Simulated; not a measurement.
**CCSD/def2-SVPD (core potential) run of InPH4O (SMILES O[PH][InH2])**

What is the energy change on altering one bond length of InPH4O at CCSD/def2-SVPD (core potential)? 

Program for the calculation: unnamed code.

53 further runs of the same task are left out: 53 set aside as unsound or not needed. Runs told in other sessions of the task aren't counted.

**1. Starting point**

InPH4O: 7 atoms, total charge 0, spin state singlet. SMILES: `O[PH][InH2]`. Geometry: relaxed at PBE0-D4/def2-TZVP. This is one conformer, not always the lowest.

Bond lengths: O1–P2 1.670 Å, P2–In3 2.503 Å, O1–H4 0.960 Å, P2–H5 1.430 Å, In3–H6 1.723 Å, In3–H7 1.728 Å. Angles: O1–P2–In3 100.9°, O1–P2–H5 100.1°, In3–P2–H5 92.3°, P2–O1–H4 109.0°, P2–In3–H6 120.5°, P2–In3–H7 117.4°, H6–In3–H7 122.0°.

**2. The energy at CCSD/def2-SVPD (core potential)**

input.yaml

```yaml
crystal:
  periodic: [false, false, false]
  atoms:
    - symbol: O
      position_ang: [-1.844500, 0.146900, 0.079200]
    - symbol: P
      position_ang: [-0.622800, -0.370000, -0.935500]
    - symbol: In
      position_ang: [1.396900, 0.365900, 0.345900]
    - symbol: H
      position_ang: [-2.634300, 0.311800, -0.441900]
    - symbol: H
      position_ang: [-0.483700, -1.722100, -0.492200]
    - symbol: H
      position_ang: [1.278200, 1.623200, 1.518000]
    - symbol: H
      position_ang: [2.910100, -0.355700, -0.073500]
basis:
  gaussian: {orbitals: def2-SVPD}
total_charge: 0
accuracy: high
correlation: {method: ccsd, frozen_orbitals: {H: 0, In: 4, O: 1, P: 5}}
scf: {omitted_lower_state_checks: [cluster_reference, increment]}
```

On the command line:

```
$ dft run input.yaml --threads 1 --pin off --max-ram 3480MiB --events-out events.jsonl --progress --plain --runs-dir runs
```

Standard output:

```text
Warning: RAYON_NUM_THREADS=1 ignored (pool sized by the plan → 1); use --threads N
Functional definition: HF
  name "HF"
  exchange = exact_x
  correlation = 0
these checks for a lower state are left out or cut short: cluster_reference, increment
2372 factors; integrals over basis functions are off by at most 3.2e-9 eV
mean field evaluation 1: about -16513.8745 eV, gradient 3.1e1 eV
mean field evaluation 2: about -16513.9372 eV, gradient 3.1e1 eV
mean field evaluation 4: about -16516.0829 eV, gradient 2.8e0 eV
mean field evaluation 8: about -16516.1221 eV, gradient 1.6e-1 eV
mean field -16516.12230969 eV, -606.9562998514 hartree, gradient 9.6e-8 eV, S^2 0.000000; 0 other end points of the search recorded, 0 dependent functions left out
10 core orbitals not correlated: weight in the atoms' cores, before any rotation towards them, 1.000 or more for the frozen orbitals, at most 0.000 for the correlated occupied ones
reference -16516.12230969 eV, -606.9562998514 hartree; 14, 14 occupied and 87, 87 virtual orbitals, 2372 factors
second order -11.52791688 eV of doubles, -0.00000000 eV of singles
cycle   1  -12.09921889 eV  change   -5.7e-1 eV  update   1.0e-1
cycle   2  -12.51070283 eV  change   -4.1e-1 eV  update   3.2e-2
cycle   3  -12.60755626 eV  change   -9.7e-2 eV  update   1.7e-2
cycle   4  -12.60386454 eV  change    3.7e-3 eV  update   4.6e-3
cycle   5  -12.60264274 eV  change    1.2e-3 eV  update   2.1e-3
cycle   6  -12.60271302 eV  change   -7.0e-5 eV  update   8.2e-4
cycle   7  -12.60244549 eV  change    2.7e-4 eV  update   4.0e-4
cycle   8  -12.60239893 eV  change    4.7e-5 eV  update   1.6e-4
cycle   9  -12.60246267 eV  change   -6.4e-5 eV  update   6.6e-5
cycle  10  -12.60246285 eV  change   -1.7e-7 eV  update   2.7e-5
cycle  11  -12.60245893 eV  change    3.9e-6 eV  update   1.2e-5
cycle  12  -12.60246501 eV  change   -6.1e-6 eV  update   4.9e-6
cycle  13  -12.60246590 eV  change   -9.0e-7 eV  update   1.9e-6
cycle  14  -12.60246750 eV  change   -1.6e-6 eV  update   7.8e-7
cycle  15  -12.60246820 eV  change   -7.0e-7 eV  update   3.3e-7
cycle  16  -12.60246832 eV  change   -1.1e-7 eV  update   1.5e-7
cycle  17  -12.60246831 eV  change    3.8e-9 eV  update   7.4e-8
cycle  18  -12.60246829 eV  change    2.3e-8 eV  update   4.6e-8
cycle  19  -12.60246828 eV  change    1.2e-8 eV  update   3.2e-8
cycle  20  -12.60246829 eV  change   -1.3e-8 eV  update   1.3e-7
cycle  21  -12.60246827 eV  change    2.3e-8 eV  update   3.3e-8
cycle  22  -12.60246826 eV  change    2.9e-9 eV  update   1.1e-8
cycle  23  -12.60246826 eV  change   5.4e-10 eV  update   5.1e-9
cycle  24  -12.60246826 eV  change  -4.7e-10 eV  update   2.0e-9
Total energy: -16528.72477796 eV, -607.4194320178 hartree
Checks for a lower state left out: cluster_reference, increment
```

Wall time 44 s (1 thread of Arm Neoverse V1, shared host); peak memory 0.94 GiB.

**3. The distorted shape**

molecule.yaml

```yaml
crystal:
  periodic: [false, false, false]
  atoms:
    - {symbol: O, position_ang: [-1.725990, 0.122157, 0.157391]}
    - {symbol: P, position_ang: [-0.504290, -0.394743, -0.857309]}
    - {symbol: In, position_ang: [1.515410, 0.341157, 0.424091]}
    - {symbol: H, position_ang: [-2.634300, 0.311800, -0.441900]}
    - {symbol: H, position_ang: [-0.365190, -1.746843, -0.414009]}
    - {symbol: H, position_ang: [1.396710, 1.598457, 1.596191]}
    - {symbol: H, position_ang: [3.028610, -0.380443, 0.004691]}
basis:
  gaussian:
    orbitals: def2-SVPD
correlation:
  method: ccsd
  frozen_orbitals: {H: 0, In: 4, O: 1, P: 5}
accuracy: high
scf:
  omitted_lower_state_checks: [cluster_reference, increment]
```

On the command line:

```
$ dft run molecule.yaml --threads 1 --pin off --max-ram 3480MiB --events-out events.jsonl --progress --plain --runs-dir runs
```

Standard output:

```text
Warning: RAYON_NUM_THREADS=1 ignored (pool sized by the plan → 1); use --threads N
[... 4 set-up lines as earlier in the session ...]
these checks for a lower state are left out or cut short: cluster_reference, increment
2379 factors; integrals over basis functions are off by at most 3.2e-9 eV
mean field evaluation 1: about -16513.2999 eV, gradient 3.0e1 eV
mean field evaluation 2: about -16513.3612 eV, gradient 3.0e1 eV
mean field evaluation 4: about -16515.5309 eV, gradient 2.9e0 eV
mean field evaluation 8: about -16515.5744 eV, gradient 1.8e-1 eV
mean field evaluation 16: about -16515.5747 eV, gradient 2.7e-8 eV
mean field -16515.57467980 eV, -606.9361748241 hartree, gradient 2.7e-8 eV, S^2 0.000000; 0 other end points of the search recorded, 0 dependent functions left out
10 core orbitals not correlated: weight in the atoms' cores, before any rotation towards them, 1.000 or more for the frozen orbitals, at most 0.000 for the correlated occupied ones
reference -16515.57467980 eV, -606.9361748241 hartree; 14, 14 occupied and 87, 87 virtual orbitals, 2379 factors
second order -11.71273690 eV of doubles, -0.00000000 eV of singles
cycle   1  -12.23014180 eV  change   -5.2e-1 eV  update   1.0e-1
cycle   2  -12.66361990 eV  change   -4.3e-1 eV  update   3.4e-2
cycle   3  -12.77243392 eV  change   -1.1e-1 eV  update   1.8e-2
cycle   4  -12.76873479 eV  change    3.7e-3 eV  update   4.9e-3
cycle   5  -12.76801957 eV  change    7.2e-4 eV  update   2.3e-3
cycle   6  -12.76817694 eV  change   -1.6e-4 eV  update   9.3e-4
cycle   7  -12.76779708 eV  change    3.8e-4 eV  update   4.7e-4
cycle   8  -12.76774214 eV  change    5.5e-5 eV  update   1.8e-4
cycle   9  -12.76781974 eV  change   -7.8e-5 eV  update   7.4e-5
cycle  10  -12.76782022 eV  change   -4.7e-7 eV  update   3.0e-5
cycle  11  -12.76781605 eV  change    4.2e-6 eV  update   1.3e-5
cycle  12  -12.76782434 eV  change   -8.3e-6 eV  update   5.5e-6
cycle  13  -12.76782530 eV  change   -9.6e-7 eV  update   2.1e-6
cycle  14  -12.76782730 eV  change   -2.0e-6 eV  update   8.7e-7
cycle  15  -12.76782807 eV  change   -7.8e-7 eV  update   3.7e-7
cycle  16  -12.76782812 eV  change   -5.1e-8 eV  update   1.6e-7
cycle  17  -12.76782812 eV  change    7.6e-9 eV  update   8.6e-8
cycle  18  -12.76782811 eV  change    1.9e-9 eV  update   5.2e-8
cycle  19  -12.76782811 eV  change    7.9e-9 eV  update   3.6e-8
cycle  20  -12.76782783 eV  change    2.8e-7 eV  update   1.3e-7
cycle  21  -12.76782782 eV  change    9.4e-9 eV  update   3.0e-8
cycle  22  -12.76782781 eV  change    1.0e-8 eV  update   1.1e-8
cycle  23  -12.76782781 eV  change    1.1e-9 eV  update   4.4e-9
cycle  24  -12.76782781 eV  change  -6.7e-10 eV  update   1.9e-9
Total energy: -16528.34250761 eV, -607.4053838417 hartree
Checks for a lower state left out: cluster_reference, increment
```

It took 43 s on 1 thread of Arm Neoverse V1, shared host; peak memory 0.95 GiB.

**4. Results**

At CCSD/def2-SVPD (core potential), 10 core orbitals frozen:

| quantity | value |
| --- | --- |
| first shape: total energy | -607.41943 Eh |
| first shape: correlation energy (10 core orbitals frozen) | -463.1 mEh |
| first shape: T1 diagnostic | 0.013 |
| distorted shape: total energy | -607.40538 Eh |
| distorted shape: correlation energy (10 core orbitals frozen) | -469.2 mEh |
| distorted shape: T1 diagnostic | 0.014 |
| energy change with the O1–H4 bond stretched from 0.960 to 1.105 Å | 0.382 eV |

**Reading.** With the O1–H4 bond stretched from 0.960 to 1.105 Å the energy rises by 0.38 eV (8.8 kcal/mol). The first shape isn't relaxed at this level, so the change isn't measured from a minimum.
